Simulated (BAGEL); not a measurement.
**InNH2F2 (SMILES [NH2][In]([F])[F]): a chain of runs**

Wanted: a single-point energy (HF/x2c-SVPall), then a single-point energy (NEVPT2(2,2)/x2c-SVPall) of InNH2F2. 

The results are computed with BAGEL 1.2.2.

1 further run of the same task is left out (set aside as unsound or not needed).

## 1. The structure to begin with

The species is InNH2F2 (6 atoms), meant as a singlet with charge 0. As SMILES, `[NH2][In]([F])[F]`. At this shape a bond of the SMILES string is far longer than usual.

Bond lengths: N1–In2 1.998 Å, In2–F3 1.935 Å, In2–F4 1.935 Å, N1–H5 1.011 Å. Angles: N1–In2–F3 124.1°, N1–In2–F4 124.1°, F3–In2–F4 111.4°, In2–N1–H5 114.2°.

## 2. A single-point energy at HF/x2c-SVPall (DKH2, density fitting with AutoAux) (run 1)

File input.json:

```json
{ "bagel": [

{
  "title": "molecule",
  "basis": "x2c-svpall.json",
  "df_basis": "x2c-svpall-autoaux.json",
  "dkh": true,
  "geometry": [
    { "atom": "N", "xyz": [  1.93274196,  1.86150495, -0.09077866 ] },
    { "atom": "In", "xyz": [  2.93675345, -1.73048646,  0.49446952 ] },
    { "atom": "F", "xyz": [  5.94425258, -2.74942679,  2.30841762 ] },
    { "atom": "F", "xyz": [  1.25716487, -4.60287017, -1.02222467 ] },
    { "atom": "H", "xyz": [  2.48378610,  3.06374872,  1.28872141 ] },
    { "atom": "H", "xyz": [ -2.35573259,  2.42999882, -0.86832915 ] }
  ]
},
{ "title": "hf" },
{ "title": "print", "file": "orbitals.molden", "orbitals": true }

]}
```

The basis set x2c-SVPall is read from a file made from the Basis Set Exchange's data (not shown).

The run is started by

```bash
$ BAGEL_NUM_THREADS=1 BAGEL input.json > input.out
```

What it wrote:

```text
* using 1 threads per process

  ===============================================================
  ===============================================================

  *** Geometry ***

  { "atom" : "N", "xyz" : [      1.932742,      1.861505,     -0.090779 ] },
  { "atom" : "In", "xyz" : [      2.936753,     -1.730486,      0.494470 ] },
  { "atom" : "F", "xyz" : [      5.944253,     -2.749427,      2.308418 ] },
  { "atom" : "F", "xyz" : [      1.257165,     -4.602870,     -1.022225 ] },
  { "atom" : "H", "xyz" : [      2.483786,      3.063749,      1.288721 ] },
  { "atom" : "H", "xyz" : [     -2.355733,      2.429999,     -0.868329 ] },

  Number of auxiliary basis functions:      748

  Since a DF basis is specified, we compute 2- and 3-index integrals:
    o Being stored without compression. Storage requirement is 0.046 GB

  Number of basis functions:       88
  Number of electrons      :       76

    * METHOD: MOLECULE                             0.51

  *** RHF ***

  === Nuclear Repulsion ===
   391.6960833500

      * DIIS with orbital gradients will be used.

  === RHF iteration (x2c-svpall.json) ===
      0      -6129.95635681          0.02532836           0.25
      1      -6129.99178289          0.02718576           0.25
      2      -6130.43262503          0.00433051           0.24
      3      -6130.44626079          0.00188467           0.24
      4      -6130.44990276          0.00052087           0.25
      5      -6130.45052229          0.00014201           0.24
      6      -6130.45057930          0.00005756           0.24
      7      -6130.45058475          0.00002863           0.24
      8      -6130.45058597          0.00001129           0.24
      9      -6130.45058616          0.00000541           0.24
     10      -6130.45058621          0.00000331           0.24
     11      -6130.45058625          0.00000245           0.24
     12      -6130.45058627          0.00000179           0.24
     13      -6130.45058629          0.00000111           0.24
     14      -6130.45058629          0.00000061           0.24
     15      -6130.45058629          0.00000036           0.24
     16      -6130.45058629          0.00000018           0.24
     17      -6130.45058629          0.00000010           0.24
     18      -6130.45058629          0.00000006           0.24
     19      -6130.45058629          0.00000004           0.24
     20      -6130.45058629          0.00000002           0.24
     21      -6130.45058629          0.00000002           0.24
     22      -6130.45058629          0.00000001           0.24
     23      -6130.45058629          0.00000001           0.25
    * SCF iteration converged.

    * Permanent dipole moment:
           (    0.478639,    -1.276257,    -0.425718) a.u.

    * METHOD: HF                                   6.42

    * METHOD: PRINT                                0.01

  ===============================================================
```

It took 7.2 s on 1 thread of Arm Neoverse V2, shared host; peak memory 0.2 GiB.

## 3. The energy at NEVPT2(2,2)/x2c-SVPall (DKH2, density fitting with AutoAux) (run 2)

Edit input.json of step 2 so:

```diff
@@ -6,3 +6,3 @@
   "df_basis": "x2c-svpall-autoaux.json",
-  "dkh": true,
+  "dkh": "true",
   "geometry": [
@@ -16,4 +16,20 @@
 },
-{ "title": "hf" },
-{ "title": "print", "file": "orbitals.molden", "orbitals": true }
+{
+  "title": "hf"
+},
+{
+  "title": "nevpt2",
+  "nstate": 1,
+  "nact": 2,
+  "nclosed": 37,
+  "active": [38, 39],
+  "maxiter": 200,
+  "natocc": "true",
+  "ncore": 21
+},
+{
+  "title": "print",
+  "file": "orbitals.molden",
+  "orbitals": "true"
+}
```

The basis set x2c-SVPall is read from a file made from the Basis Set Exchange's data (not shown).

The run is started by

```bash
$ BAGEL_NUM_THREADS=1 BAGEL input.json > input.out
```

What it wrote:

```text
* using 1 threads per process

  ===============================================================
  ===============================================================

  *** Geometry ***

  { "atom" : "N", "xyz" : [      1.932742,      1.861505,     -0.090779 ] },
  { "atom" : "In", "xyz" : [      2.936753,     -1.730486,      0.494470 ] },
  { "atom" : "F", "xyz" : [      5.944253,     -2.749427,      2.308418 ] },
  { "atom" : "F", "xyz" : [      1.257165,     -4.602870,     -1.022225 ] },
  { "atom" : "H", "xyz" : [      2.483786,      3.063749,      1.288721 ] },
  { "atom" : "H", "xyz" : [     -2.355733,      2.429999,     -0.868329 ] },

  Number of auxiliary basis functions:      748

  Since a DF basis is specified, we compute 2- and 3-index integrals:
    o Being stored without compression. Storage requirement is 0.046 GB

  Number of basis functions:       88
  Number of electrons      :       76

    * METHOD: MOLECULE                             0.52

  *** RHF ***

  === Nuclear Repulsion ===
   391.6960833500

      * DIIS with orbital gradients will be used.

  === RHF iteration (x2c-svpall.json) ===
      0      -6129.95635681          0.02532836           0.25
      1      -6129.99178289          0.02718576           0.24
      2      -6130.43262503          0.00433051           0.25
      3      -6130.44626079          0.00188467           0.25
      4      -6130.44990276          0.00052087           0.25
      5      -6130.45052229          0.00014201           0.25
      6      -6130.45057930          0.00005756           0.25
      7      -6130.45058475          0.00002863           0.24
      8      -6130.45058597          0.00001129           0.24
      9      -6130.45058616          0.00000541           0.25
     10      -6130.45058621          0.00000331           0.25
     11      -6130.45058625          0.00000245           0.24
     12      -6130.45058627          0.00000179           0.25
     13      -6130.45058629          0.00000111           0.25
     14      -6130.45058629          0.00000061           0.25
     15      -6130.45058629          0.00000036           0.24
     16      -6130.45058629          0.00000018           0.24
     17      -6130.45058629          0.00000010           0.25
     18      -6130.45058629          0.00000006           0.25
     19      -6130.45058629          0.00000004           0.24
     20      -6130.45058629          0.00000002           0.24
     21      -6130.45058629          0.00000002           0.25
     22      -6130.45058629          0.00000001           0.24
     23      -6130.45058629          0.00000001           0.25
    * SCF iteration converged.

    * Permanent dipole moment:
           (    0.478639,    -1.276257,    -0.425718) a.u.

    * METHOD: HF                                   6.46

    * freezing 21 orbitals
  ---------------------------
      CASSCF calculation
  ---------------------------

    ==== Active orbitals : =====
         Orbital 38
         Orbital 39
    ============================

    * nstate   :      1
    * nclosed  :     37
    * nact     :      2
    * nvirt    :     49
  === CASSCF iteration (x2c-svpall.json) ===

    * Using the second-order algorithm

      0  0     -6130.52498763     5.18e-03      0.07

      1  0     -6130.56009856     9.88e-04      1.27

      2  0     -6130.56084729     1.77e-04      1.23

      3  0     -6130.56087024     4.39e-05      1.26

      4  0     -6130.56087202     1.32e-05      1.20

      5  0     -6130.56087218     4.05e-06      1.26

      6  0     -6130.56087219     1.25e-06      1.27

      7  0     -6130.56087219     3.83e-07      1.26

      8  0     -6130.56087219     1.17e-07      1.23

      9  0     -6130.56087219     3.60e-08      1.21

     10  0     -6130.56087219     1.10e-08      1.13

     11  0     -6130.56087219     3.37e-09      1.05

    * Second-order optimization converged. *

     guess   0:   closed 1.                   open ..

  === FCI iteration ===

      0  0     -6130.43441064     1.02e-01      0.00
      1  0     -6130.55813200     1.68e-02      0.00
      2  0 *   -6130.56087219     2.78e-16      0.00

     * ci vector, state   0, <S^2> = 0.0000
       2.     0.8487628871
       .2    -0.5287736391

  === DF-NEVPT2 calculation ===

    * 3-index integral transformation done
    * assembly done

      NEVPT2 correlation energy:   -0.6146290648      0.17

          (+0)     -0.5412902527
          (+0)'    -0.0296892513
          (+1)     -0.0081695039
          (+1)'    -0.0000504659
          (+2)     -0.0001657525
          (-1)     -0.0346636741
          (-1)'    -0.0000382669
          (-2)     -0.0005618975

      NEVPT2 total energy:       -6131.1755012573

    * METHOD: NEVPT2                              14.68

    * METHOD: PRINT                                0.01

  ===============================================================
```

Run time: 22 s. Hardware: 1 thread of Arm Neoverse V2, shared host; peak memory 0.22 GiB.

## 4. Outcome

| quantity | value |
| --- | --- |
| run 1, HF/x2c-SVPall: total energy | -6130.45059 Eh |
| run 1, HF/x2c-SVPall: dipole moment | 3.63 D |
| run 1, HF/x2c-SVPall: HOMO energy | -10.32 eV |
| run 1, HF/x2c-SVPall: LUMO energy | -1.70 eV |
| run 1, HF/x2c-SVPall: HOMO–LUMO gap | 8.62 eV |
| run 2, NEVPT2(2,2)/x2c-SVPall: total energy | -6131.17550 Eh |
